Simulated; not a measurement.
# Y3Se: one candidate structure, part 2 of 3

Aim: relax Y3Se from this start, Na3As type (P6_3/mmc, No. 194), and see where it ends.

DFT PBE, scalar-relativistic, plane waves, PAW. The steps go on from the part before.

**3. Coarse relaxation (candidate A)**


Input file input.yaml:

```yaml
crystal:
  lattice:
    - [5.4575491906, 0.0, 0.0]
    - [-2.7287745953, 4.7263762415, 0.0]
    - [0.0, 0.0, 9.5344731945]
  atoms:
    - { symbol: "Y", position: [0.0, 0.0, 0.25] }
    - { symbol: "Y", position: [0.0, 0.0, 0.75] }
    - { symbol: "Y", position: [0.3333333333, 0.6666666667, 0.5833] }
    - { symbol: "Y", position: [0.6666666667, 0.3333333333, 0.0833] }
    - { symbol: "Y", position: [0.3333333333, 0.6666666667, 0.9167] }
    - { symbol: "Y", position: [0.6666666667, 0.3333333333, 0.4167] }
    - { symbol: Se, position: [0.3333333333, 0.6666666667, 0.25] }
    - { symbol: Se, position: [0.6666666667, 0.3333333333, 0.75] }
basis:
  ecutwfc: 420
kpoints:
  mp_grid: { grid: [6, 6, 2] }
hamiltonian:
  xc: pbe
scf:
  occupations: { method: gaussian, width: 0.1 }
  lower_state_search: "off"
output:
  forces: true
  stress: true
  eigenvalues: true
relax:
  adjacent_minimum: "off"
  f_tol: 0.04
  max_steps: 70
  cell: { stress_tol: 0.4 }
```

Launch:

```bash
$ dft run input.yaml --threads 1 --pin off --max-ram 2560MiB --backend cpu --events-out ev --progress --plain --runs-dir out
```

The log of the run:

```text
Warning: RAYON_NUM_THREADS=1 ignored (pool sized by the plan → 1); use --threads N
Engine: dft, aarch64-unknown-linux-gnu
Pseudopotentials: kind: paw
Pseudopotential: Y, paw, valence charge 11, recommended cutoff 420 eV (normal), Y.paw
Pseudopotential: Se, paw, valence charge 16, recommended cutoff 420 eV (normal), Se.paw
Functional definition: PBE
  parameter kappa = 0.804
  parameter beta = 0.06672455060314922
  exchange = pbe_x(kappa = kappa, mu = beta*pi^2/3)
  correlation = pbe_c(beta = beta)
Crystal: 8 atoms, lattice volume = 245.936 Å³
Basis set: ecut = 420 eV, 4777 PW (Γ), exchange–correlation on 80×80×128 points (8 copies of the dense FFT grid, shifted against one another)
Bands: 59, of which v1, the nominal top of the filled ones, is band 49 counted from 1 (48 counted from 0)
Symmetry: 24 space group operations
Space group: P63/mmc (ITA 194), of the structure as read, at distance tolerance 6.3e-5 Å
k-points: 14 of 72
Non-local potential: Y, projectors of the file, l = 0: 3, l = 1: 2, l = 2: 2, l = 3: 1
Non-local potential: Se, projectors of the file, l = 0: 2, l = 1: 2, l = 2: 3, l = 3: 1
PAW form: soft (Blöchl's): semilocal exchange-correlation on the pseudo side does not see the compensation charge
PAW one-centre angular grid: Y, 590 points (default); XC on 64 Gauss nodes
PAW one-centre angular grid: Se, 590 points (default); XC on 64 Gauss nodes
Initial density: superposition of atomic densities (neutral atoms: chi_scale 0, normalization atom), corrected by the library's trained network
Initial wavefunctions: pseudopotential atomic-orbital guess
Functional: x = pbe(κ = 0.804, μ = 0.2195149727645171), c = pbe(β = 0.06672455060314922)
SCF iter   1: F=—  HF=-34032.378041 eV  |F-HF|=—  |Δ(HF+E_count)|=         —  Δρ=4.04e-3  dr2=5.65e-2  ethr=1.77e-3  ⟨swp⟩=6.9  Hψ=3267  notcnv=0
preconditioner: auto → Kerker (q_TF=auto, 2.340 Å⁻¹)  [metal: Δε(μ)=0.023 eV  Ē_g=3.239 eV  σ=0.100 eV  W_gap=0.13  n_scr=42 (ndim 8)  ℏωp=12.1 eV  f_vac=0.000  D(μ)=14.30/eV (n_scr^D=134)]
SCF iter   2: F=—  HF=-34032.376792 eV  |F-HF|=—  |Δ(HF+E_count)|=   1.25e-3  Δρ=2.37e-3  dr2=1.87e-2  ethr=5.76e-5  ⟨swp⟩=1.7  Hψ=974  notcnv=0
SCF iter   3: F=—  HF=-34032.376204 eV  |F-HF|=—  |Δ(HF+E_count)|=   5.88e-4  Δρ=5.06e-4  dr2=1.04e-3  ethr=1.91e-5  ⟨swp⟩=2.0  Hψ=940  notcnv=0
SCF iter   4: F=—  HF=-34032.376168 eV  |F-HF|=—  |Δ(HF+E_count)|=   3.55e-5  Δρ=1.57e-4  dr2=1.04e-4  ethr=1.06e-6  ⟨swp⟩=2.0  Hψ=1492  notcnv=0
SCF iter   5: F=—  HF=-34032.376136 eV  |F-HF|=—  |Δ(HF+E_count)|=   3.15e-5  Δρ=7.21e-5  dr2=2.82e-5  ethr=1.06e-7  ⟨swp⟩=2.0  Hψ=1493  notcnv=0
SCF iter   6: F=—  HF=-34032.376396 eV  |F-HF|=—  |Δ(HF+E_count)|=   2.59e-4  Δρ=2.99e-5  dr2=3.98e-6  ethr=2.88e-8  ⟨swp⟩=2.0  Hψ=1487  notcnv=0
SCF iter   7: F=—  HF=-34032.376395 eV  |F-HF|=—  |Δ(HF+E_count)|=   2.50e-7  Δρ=8.03e-6  dr2=2.62e-7  ethr=4.06e-9  ⟨swp⟩=2.0  Hψ=964  notcnv=0
SCF iter   8: F=-34032.376395 eV  HF=-34032.376395 eV  |F-HF|=2.34e-9  |Δ(HF+E_count)|=   3.59e-9  Δρ=1.98e-6  dr2=1.13e-8  ethr=1.02e-10  ⟨swp⟩=9.7  Hψ=2866  notcnv=0
SCF 1 converged in 8 iterations: F = -34032.376395 eV  dr2 = 1.13e-8
relax step   1: F+E_penalty+E_count = -34032.37639538 eV  Δ(F+E_penalty+E_count) = +0.000e0 eV  max|allowed force component| = 7.267e-1 eV/Å  Δτ_max = 0.0000 Å  P = -3.565 GPa  Ω = 245.936 Å³  (8 SCF iters, dr2 threshold 1.00e-7 eV, accepted)
Crystal: 8 atoms, lattice volume = 218.868 Å³
Basis set: ecut = 420 eV, 4285 PW (Γ), exchange–correlation on 80×80×128 points (8 copies of the dense FFT grid, shifted against one another)
Initial density: handed on by an earlier stage of this run
Initial wavefunctions: those handed on with the density
iter 1 solved again at ethr=1.60e-3 eV; its pass at ethr=3.10e-3 eV (dr2=1.57e0 eV) is discarded
SCF iter   1: F=—  HF=-34033.255883 eV  |F-HF|=—  |Δ(HF+E_count)|=         —  Δρ=1.51e-2  dr2=1.58e0  ethr=1.60e-3  ⟨swp⟩=1.1  Hψ=3881  notcnv=0
preconditioner: auto → Kerker (q_TF=auto, 2.386 Å⁻¹)  [metal: Δε(μ)=0.051 eV  Ē_g=4.879 eV  σ=0.100 eV  W_gap=0.27  n_scr=36 (ndim 8)  ℏωp=13.7 eV  f_vac=0.000  D(μ)=11.63/eV (n_scr^D=122)]
SCF iter   2: F=—  HF=-34032.999497 eV  |F-HF|=—  |Δ(HF+E_count)|=   2.56e-1  Δρ=8.07e-3  dr2=4.87e-1  ethr=1.60e-3  ⟨swp⟩=1.9  Hψ=886  notcnv=0
SCF iter   3: F=—  HF=-34032.887023 eV  |F-HF|=—  |Δ(HF+E_count)|=   1.12e-1  Δρ=1.54e-3  dr2=1.39e-2  ethr=4.97e-4  ⟨swp⟩=2.1  Hψ=1204  notcnv=0  defer=13
SCF iter   4: F=—  HF=-34032.882594 eV  |F-HF|=—  |Δ(HF+E_count)|=   4.43e-3  Δρ=9.25e-4  dr2=2.64e-3  ethr=1.42e-5  ⟨swp⟩=2.0  Hψ=1558  notcnv=0  defer=13
SCF iter   5: F=—  HF=-34032.881998 eV  |F-HF|=—  |Δ(HF+E_count)|=   5.97e-4  Δρ=3.20e-4  dr2=5.49e-4  ethr=2.70e-6  ⟨swp⟩=2.0  Hψ=1464  notcnv=0  defer=13
SCF iter   6: F=—  HF=-34032.882135 eV  |F-HF|=—  |Δ(HF+E_count)|=   1.38e-4  Δρ=8.34e-5  dr2=2.87e-5  ethr=5.61e-7  ⟨swp⟩=2.0  Hψ=965  notcnv=0  defer=13
SCF iter   7: F=—  HF=-34032.882129 eV  |F-HF|=—  |Δ(HF+E_count)|=   6.12e-6  Δρ=2.29e-5  dr2=1.69e-6  ethr=2.93e-8  ⟨swp⟩=2.9  Hψ=1545  notcnv=0  defer=13
SCF iter   8: F=-34032.882129 eV  HF=-34032.882129 eV  |F-HF|=1.18e-9  |Δ(HF+E_count)|=   6.53e-8  Δρ=5.06e-6  dr2=6.49e-8  ethr=8.16e-10  ⟨swp⟩=9.1  Hψ=3262  notcnv=0
SCF 2 converged in 8 iterations: F = -34032.882129 eV  dr2 = 6.49e-8
relax step   2: F+E_penalty+E_count = -34032.88212906 eV  Δ(F+E_penalty+E_count) = -5.057e-1 eV  max|allowed force component| = 2.017e-2 eV/Å  Δτ_max = 0.1598 Å  P = +0.773 GPa  Ω = 218.868 Å³  energy of the carried Pulay correction = +7.805e-4 eV  (8 SCF iters, dr2 threshold 8.00e-7 eV, accepted)
Crystal: 8 atoms, lattice volume = 222.700 Å³
Basis set: ecut = 420 eV, 4369 PW (Γ), exchange–correlation on 80×80×128 points (8 copies of the dense FFT grid, shifted against one another)
iter 1 solved again at ethr=1.99e-5 eV; its pass at ethr=3.10e-3 eV (dr2=1.95e-2 eV) is discarded
SCF iter   1: F=—  HF=-34032.907864 eV  |F-HF|=—  |Δ(HF+E_count)|=         —  Δρ=1.89e-3  dr2=1.95e-2  ethr=1.99e-5  ⟨swp⟩=1.5  Hψ=3767  notcnv=0
preconditioner: auto → Kerker (q_TF=auto, 2.379 Å⁻¹)  [metal: Δε(μ)=0.002 eV  Ē_g=3.483 eV  σ=0.100 eV  W_gap=0.01  n_scr=42 (ndim 8)  ℏωp=12.7 eV  f_vac=0.000  D(μ)=12.13/eV (n_scr^D=122)]
SCF iter   2: F=—  HF=-34032.904054 eV  |F-HF|=—  |Δ(HF+E_count)|=   3.81e-3  Δρ=8.80e-4  dr2=4.81e-3  ethr=1.99e-5  ⟨swp⟩=2.0  Hψ=920  notcnv=0
SCF iter   3: F=—  HF=-34032.902785 eV  |F-HF|=—  |Δ(HF+E_count)|=   1.27e-3  Δρ=2.66e-4  dr2=3.25e-4  ethr=4.90e-6  ⟨swp⟩=2.0  Hψ=1515  notcnv=0
SCF iter   4: F=—  HF=-34032.902971 eV  |F-HF|=—  |Δ(HF+E_count)|=   1.87e-4  Δρ=1.52e-4  dr2=4.89e-5  ethr=3.32e-7  ⟨swp⟩=2.1  Hψ=1514  notcnv=0
SCF iter   5: F=—  HF=-34032.902965 eV  |F-HF|=—  |Δ(HF+E_count)|=   5.80e-6  Δρ=2.77e-5  dr2=2.71e-6  ethr=4.99e-8  ⟨swp⟩=2.0  Hψ=907  notcnv=0
SCF iter   6: F=-34032.902965 eV  HF=-34032.902965 eV  |F-HF|=3.86e-8  |Δ(HF+E_count)|=   5.98e-7  Δρ=4.86e-6  dr2=9.47e-8  ethr=8.16e-10  ⟨swp⟩=6.6  Hψ=3227  notcnv=0
SCF 3 converged in 6 iterations: F = -34032.902965 eV  dr2 = 9.47e-8
relax step   3: F+E_penalty+E_count = -34032.90296474 eV  Δ(F+E_penalty+E_count) = -2.084e-2 eV  max|allowed force component| = 4.343e-2 eV/Å  Δτ_max = 0.0039 Å  P = +0.133 GPa  Ω = 222.700 Å³  energy of the carried Pulay correction = +6.605e-4 eV  (6 SCF iters, dr2 threshold 8.00e-7 eV, accepted)
Crystal: 8 atoms, lattice volume = 224.204 Å³
Basis set: ecut = 420 eV, 4417 PW (Γ), exchange–correlation on 80×80×128 points (8 copies of the dense FFT grid, shifted against one another)
iter 1 solved again at ethr=6.29e-6 eV; its pass at ethr=3.10e-3 eV (dr2=6.16e-3 eV) is discarded
SCF iter   1: F=—  HF=-34032.910284 eV  |F-HF|=—  |Δ(HF+E_count)|=         —  Δρ=1.08e-3  dr2=5.89e-3  ethr=6.29e-6  ⟨swp⟩=2.0  Hψ=3723  notcnv=0
preconditioner: auto → Kerker (q_TF=auto, 2.377 Å⁻¹)  [metal: Δε(μ)=0.026 eV  Ē_g=3.463 eV  σ=0.100 eV  W_gap=0.14  n_scr=42 (ndim 8)  ℏωp=12.6 eV  f_vac=0.000  D(μ)=11.62/eV (n_scr^D=110)]
SCF iter   2: F=—  HF=-34032.909129 eV  |F-HF|=—  |Δ(HF+E_count)|=   1.16e-3  Δρ=5.37e-4  dr2=1.54e-3  ethr=6.01e-6  ⟨swp⟩=2.0  Hψ=944  notcnv=0
SCF iter   3: F=—  HF=-34032.908726 eV  |F-HF|=—  |Δ(HF+E_count)|=   4.03e-4  Δρ=1.57e-4  dr2=1.04e-4  ethr=1.57e-6  ⟨swp⟩=2.0  Hψ=1516  notcnv=0
SCF iter   4: F=—  HF=-34032.908957 eV  |F-HF|=—  |Δ(HF+E_count)|=   2.31e-4  Δρ=8.43e-5  dr2=1.29e-5  ethr=1.06e-7  ⟨swp⟩=2.0  Hψ=1514  notcnv=0
SCF iter   5: F=—  HF=-34032.908957 eV  |F-HF|=—  |Δ(HF+E_count)|=   4.28e-7  Δρ=1.49e-5  dr2=5.45e-7  ethr=1.32e-8  ⟨swp⟩=2.0  Hψ=1032  notcnv=0
SCF iter   6: F=-34032.908956 eV  HF=-34032.908956 eV  |F-HF|=1.54e-8  |Δ(HF+E_count)|=   6.74e-8  Δρ=3.26e-6  dr2=3.66e-8  ethr=1.20e-10  ⟨swp⟩=6.6  Hψ=3529  notcnv=0
SCF 4 converged in 6 iterations: F = -34032.908956 eV  dr2 = 3.66e-8
relax step   4: F+E_penalty+E_count = -34032.90895645 eV  Δ(F+E_penalty+E_count) = -5.992e-3 eV  max|allowed force component| = 3.782e-2 eV/Å  Δτ_max = 0.0076 Å  P = +0.004 GPa  Ω = 224.204 Å³  energy of the carried Pulay correction = +6.143e-4 eV  (6 SCF iters, dr2 threshold 1.18e-7 eV, accepted)
Basis set: ecut = 420 eV, 4417 PW (Γ), exchange–correlation on 72×72×128 points (8 copies of the dense FFT grid, shifted against one another)
Initial wavefunctions: pseudopotential atomic-orbital guess (no wavefunctions were taken with the density)
iter 1 solved again at ethr=4.41e-7 eV; its pass at ethr=3.10e-3 eV (dr2=4.32e-4 eV) is discarded
SCF iter   1: F=—  HF=-34032.908016 eV  |F-HF|=—  |Δ(HF+E_count)|=         —  Δρ=3.11e-5  dr2=2.87e-7  ethr=4.41e-7  ⟨swp⟩=2.9  Hψ=5003  notcnv=0
eigensolver tolerance schedule: the retry pair's looser diagonalisation over-reported the residual by 1506.24 of it (diagonalisation noise at 0.27 of the residual, at the tolerance the schedule requests for it); recorded, not acted on — ethr = c·dr2/N_el stays at c = 1.0e-1
preconditioner: auto → Kerker (q_TF=auto, 2.377 Å⁻¹)  [metal: Δε(μ)=0.025 eV  Ē_g=3.450 eV  σ=0.100 eV  W_gap=0.14  n_scr=42 (ndim 8)  ℏωp=12.6 eV  f_vac=0.000  D(μ)=11.83/eV (n_scr^D=122)]
SCF iter   2: F=—  HF=-34032.908303 eV  |F-HF|=—  |Δ(HF+E_count)|=   2.87e-4  Δρ=1.72e-5  dr2=1.60e-7  ethr=2.92e-10  ⟨swp⟩=2.3  Hψ=1532  notcnv=0
SCF iter   3: F=—  HF=-34032.908303 eV  |F-HF|=—  |Δ(HF+E_count)|=   1.84e-7  Δρ=6.41e-6  dr2=2.47e-8  ethr=1.64e-10  ⟨swp⟩=2.0  Hψ=945  notcnv=0
SCF iter   4: F=-34032.908303 eV  HF=-34032.908303 eV  |F-HF|=9.97e-10  |Δ(HF+E_count)|=   1.91e-8  Δρ=9.79e-7  dr2=1.83e-9  ethr=5.22e-12  ⟨swp⟩=4.1  Hψ=3084  notcnv=0
SCF 5 converged in 4 iterations: F = -34032.908303 eV  dr2 = 1.83e-9
relax step   5: F+E_penalty+E_count = -34032.90830328 eV  Δ(F+E_penalty+E_count) = +6.532e-4 eV  max|allowed force component| = 3.781e-2 eV/Å  Δτ_max = 0.0000 Å  P = +0.004 GPa  Ω = 224.204 Å³  stress off target by 1.64e-1 GPa  SCF on the basis re-selected at this cell (its energy is not comparable with the rows above)  (4 SCF iters)
basis re-selected at this cell: Δ(F+E_penalty+E_count) = +6.532e-4 eV, ΔP = +0.000 GPa vs the last step (what re-selecting the basis moved, of the pressure what is left beyond the Pulay correction that the steps carried, after the strain that the cell walked since its last selection, with what the two solves' SCF thresholds leave and, on support functions, any second-order correction that the steps lacked; it is no measure of the basis error at this ecutwfc). The dense FFT grid was sized anew with the basis: this SCF ran on 36×36×64 points, the steps before it on 40×40×64, so part of this shift can come from that change (see relax.cell in the input reference). This SCF's stress stands 1.64e-1 GPa from its target on what of the cell is left free (relax.cell.stress_tol is 4.00e-1 GPa) and its largest allowed force component is 3.78e-2 eV/Å (relax.f_tol is 4.00e-2 eV/Å): within both
SCF converged after 4 iterations
Free energy (F): -34032.908303 eV
Harris-Foulkes:  -34032.908303 eV  (|F-HF|=9.97e-10)
Internal energy: -34032.849142 eV  (E = F + TS)
E sigma→0 (E₀):  -34032.878723 eV
Entropy (-TS):   -0.059161 eV (-7.395 meV/atom)
Fermi energy:    10.674649 eV
--- Per-component energies (eV) ---
  E_band       = -1378.898150
  E_kinetic    = 2072.287267
  E_local      = -8771.777073  (includes V_loc(G=0)·N_el)
  E_nonlocal   = -887.570775
  E_hartree    = 3743.070442
  E_xc         = -1249.607376
  E_vxc        = -1392.818310  (∫ρ·V_xc dr)
  E_paw        = -20776.910444  (= ΣΔE_a)
  E_vpaw       = 114.839606  (= ΣTr[D̂ρ^β])
  E_aug_tail   = -0.001146  (compensation charges beyond the density's cutoff)
  E_ewald      = -8162.340035
  E_smearing   = -0.059161  (= −TS)
  E_closure    = 0.000000  (closes the sum)
  Σ components = -34032.908303   (vs F -34032.908303, Δ=0.00e0)
--- Forces (eV/Å), atoms counted from 1 ---
  atom   1  Y     -0.00000000     0.00000000     0.00000000
  atom   2  Y     -0.00000000     0.00000000     0.00000000
  atom   3  Y      0.00000000     0.00000000    -0.03781240
  atom   4  Y      0.00000000     0.00000000    -0.03781240
  atom   5  Y      0.00000000     0.00000000     0.03781240
  atom   6  Y      0.00000000     0.00000000     0.03781240
  atom   7  Se     0.00000000    -0.00000000     0.00000000
  atom   8  Se     0.00000000     0.00000000     0.00000000
  max |Σ_I F_I| component: 1.85e-17 eV/Å
--- Stress (GPa, compression-positive) ---
        0.087939       0.000000       0.000000
        0.000000       0.087939       0.000000
        0.000000       0.000000      -0.163586
  P = ⅓ Tr σ = 0.0041 GPa (0.041 kbar)
--- Band table (eV; the first three rows and the last of 14) ---
  k-point 0: bands = ["-37.9612", "-37.9612", "-37.9612", "-37.9612", "-37.9182", "-37.9182", "-37.9182", "-37.9182", "-37.9127", "-37.9127", "-32.1764", "-32.1379", "-32.1151", "-32.0821", "-32.0553", "-32.0504", "-12.3875", "-12.3875", "-12.3247", "-12.3220", "-12.3075", "-12.3075", "-12.2309", "-12.2309", "-12.1167", "-12.1001", "-12.1001", "-12.0792", "-12.0255", "-11.9665", "-11.9665", "-11.9417", "-11.9157", "-11.9157", "-3.1843", "-3.0097", "5.8370", "6.1386", "6.1386", "6.4939", "6.4939", "6.5327", "7.7006", "9.4548", "9.9441", "9.9441", "10.1593", "10.5545", "10.5545", "10.6422", "10.6422", "10.6829", "11.0261", "11.0261", "11.9398", "12.5878", "12.5878", "12.8553", "12.8553"]
  k-point 1: bands = ["-37.9612", "-37.9612", "-37.9612", "-37.9612", "-37.9182", "-37.9182", "-37.9182", "-37.9182", "-37.9127", "-37.9127", "-32.1626", "-32.1626", "-32.0927", "-32.0927", "-32.0534", "-32.0534", "-12.3586", "-12.3586", "-12.3586", "-12.3586", "-12.3182", "-12.3182", "-12.1595", "-12.1595", "-12.1595", "-12.1595", "-12.1009", "-12.1009", "-11.9869", "-11.9869", "-11.9360", "-11.9360", "-11.9360", "-11.9360", "-3.0891", "-3.0891", "5.9310", "5.9310", "6.3097", "6.3097", "6.3097", "6.3097", "8.8287", "8.8287", "10.2096", "10.2096", "10.2096", "10.2096", "10.3104", "10.3104", "10.7733", "10.7733", "10.7733", "10.7733", "12.9845", "12.9845", "12.9845", "12.9845", "13.6434"]
  k-point 2: bands = ["-37.9612", "-37.9612", "-37.9612", "-37.9612", "-37.9182", "-37.9182", "-37.9182", "-37.9182", "-37.9127", "-37.9127", "-32.1692", "-32.1328", "-32.1137", "-32.0841", "-32.0619", "-32.0556", "-12.4117", "-12.4071", "-12.3501", "-12.3425", "-12.3206", "-12.3172", "-12.2257", "-12.1769", "-12.1094", "-12.0887", "-12.0737", "-12.0704", "-12.0670", "-11.9569", "-11.9538", "-11.9464", "-11.9094", "-11.9088", "-3.1442", "-2.9951", "5.9072", "5.9165", "6.2118", "6.2745", "6.5197", "6.5637", "8.2981", "9.7142", "9.9002", "10.0916", "10.3729", "10.3791", "10.4449", "10.5893", "10.7491", "10.7781", "10.7921", "11.0389", "12.2314", "12.3663", "12.5103", "12.5520", "12.6456"]
  k-point 13: bands = ["-37.9612", "-37.9612", "-37.9612", "-37.9612", "-37.9182", "-37.9182", "-37.9182", "-37.9182", "-37.9127", "-37.9127", "-32.1187", "-32.1187", "-32.0958", "-32.0958", "-32.0941", "-32.0941", "-12.4244", "-12.4244", "-12.4095", "-12.4095", "-12.3898", "-12.3898", "-12.1679", "-12.1679", "-12.0582", "-12.0582", "-12.0539", "-12.0539", "-12.0116", "-12.0116", "-11.9358", "-11.9358", "-11.8855", "-11.8855", "-2.9682", "-2.9682", "5.9178", "5.9178", "5.9851", "5.9851", "6.6590", "6.6590", "9.5563", "9.5563", "9.5790", "9.5790", "10.4760", "10.4760", "11.1322", "11.1322", "11.3362", "11.3362", "11.4019", "11.4019", "12.1007", "12.1007", "12.1235", "12.1235", "12.8634"]
--- Relaxed structure (4 steps of the walk, 4 accepted, 1 SCFs on fresh bases) ---
  F+E_penalty+E_count = -34032.90830328 eV   max|allowed force component| = 3.781e-2 eV/Å   (the final SCF, on the basis selected at the relaxed cell)
  cell:  # Å, volume = 224.2040 Å³
    - [5.32533755485251, 0.0, 0.0]
    - [-2.662668777426255, 4.61187760622958, 0.0]
    - [0.0, 0.0, 9.128898659409893]
  atoms:
    - { symbol: Y, position: [-6.615524580277641e-34, -2.2700339929972218e-33, 0.24999999999999997] }
    - { symbol: Y, position: [1.5628832136566672e-33, 2.225889726865638e-33, 0.7499999999999999] }
    - { symbol: Y, position: [0.33333333333333326, 0.6666666666666665, 0.5661601106281913] }
    - { symbol: Y, position: [0.6666666666666666, 0.33333333333333326, 0.06616011062819116] }
    - { symbol: Y, position: [0.33333333333333326, 0.6666666666666665, 0.933839889371809] }
    - { symbol: Y, position: [0.6666666666666666, 0.33333333333333326, 0.43383988937180884] }
    - { symbol: Se, position: [0.33333333333333326, 0.6666666666666665, 0.24999999999999997] }
    - { symbol: Se, position: [0.6666666666666666, 0.33333333333333326, 0.7499999999999999] }
```

Run time: 69 s. Hardware: 1 thread of Arm Neoverse V1, shared host; peak memory 0.54 GiB.

The steps of the relaxation:

| step | E - E(step 1) (eV/cell) | largest force component (eV/Å) | pressure (GPa) | volume (Å³) |
| --- | --- | --- | --- | --- |
| 1 | 0.0000 | 0.7267 | -3.56 | 245.94 |
| 2 | -0.5057 | 0.0202 | 0.77 | 218.87 |
| 3 | -0.5266 | 0.0434 | 0.13 | 222.70 |
| 4 | -0.5326 | 0.0378 | 0.00 | 224.20 |
| 5 | -0.5319 | 0.0378 | 0.00 | 224.20 |

Step 1 is the start. Step 5 repeats the geometry before it on a plane-wave basis chosen anew for that cell, so its energy need not be comparable with the rows above.

|  | before | after | change |
| --- | --- | --- | --- |
| a (Å) | 5.458 | 5.325 | -2.4 % |
| b (Å) | 5.458 | 5.325 | -2.4 % |
| c (Å) | 9.534 | 9.129 | -4.3 % |
| volume (Å³/atom) | 30.74 | 28.03 | -8.8 % |
| shortest distance (Å) | 3.151 | 2.886 | -8.4 % |
| space group (0.01 Å) | P6_3/mmc | P6_3/mmc | same |

The run keeps the 24 symmetry operations of the start, so it could not have lowered the symmetry.

(Continued in part 3 of 3.)
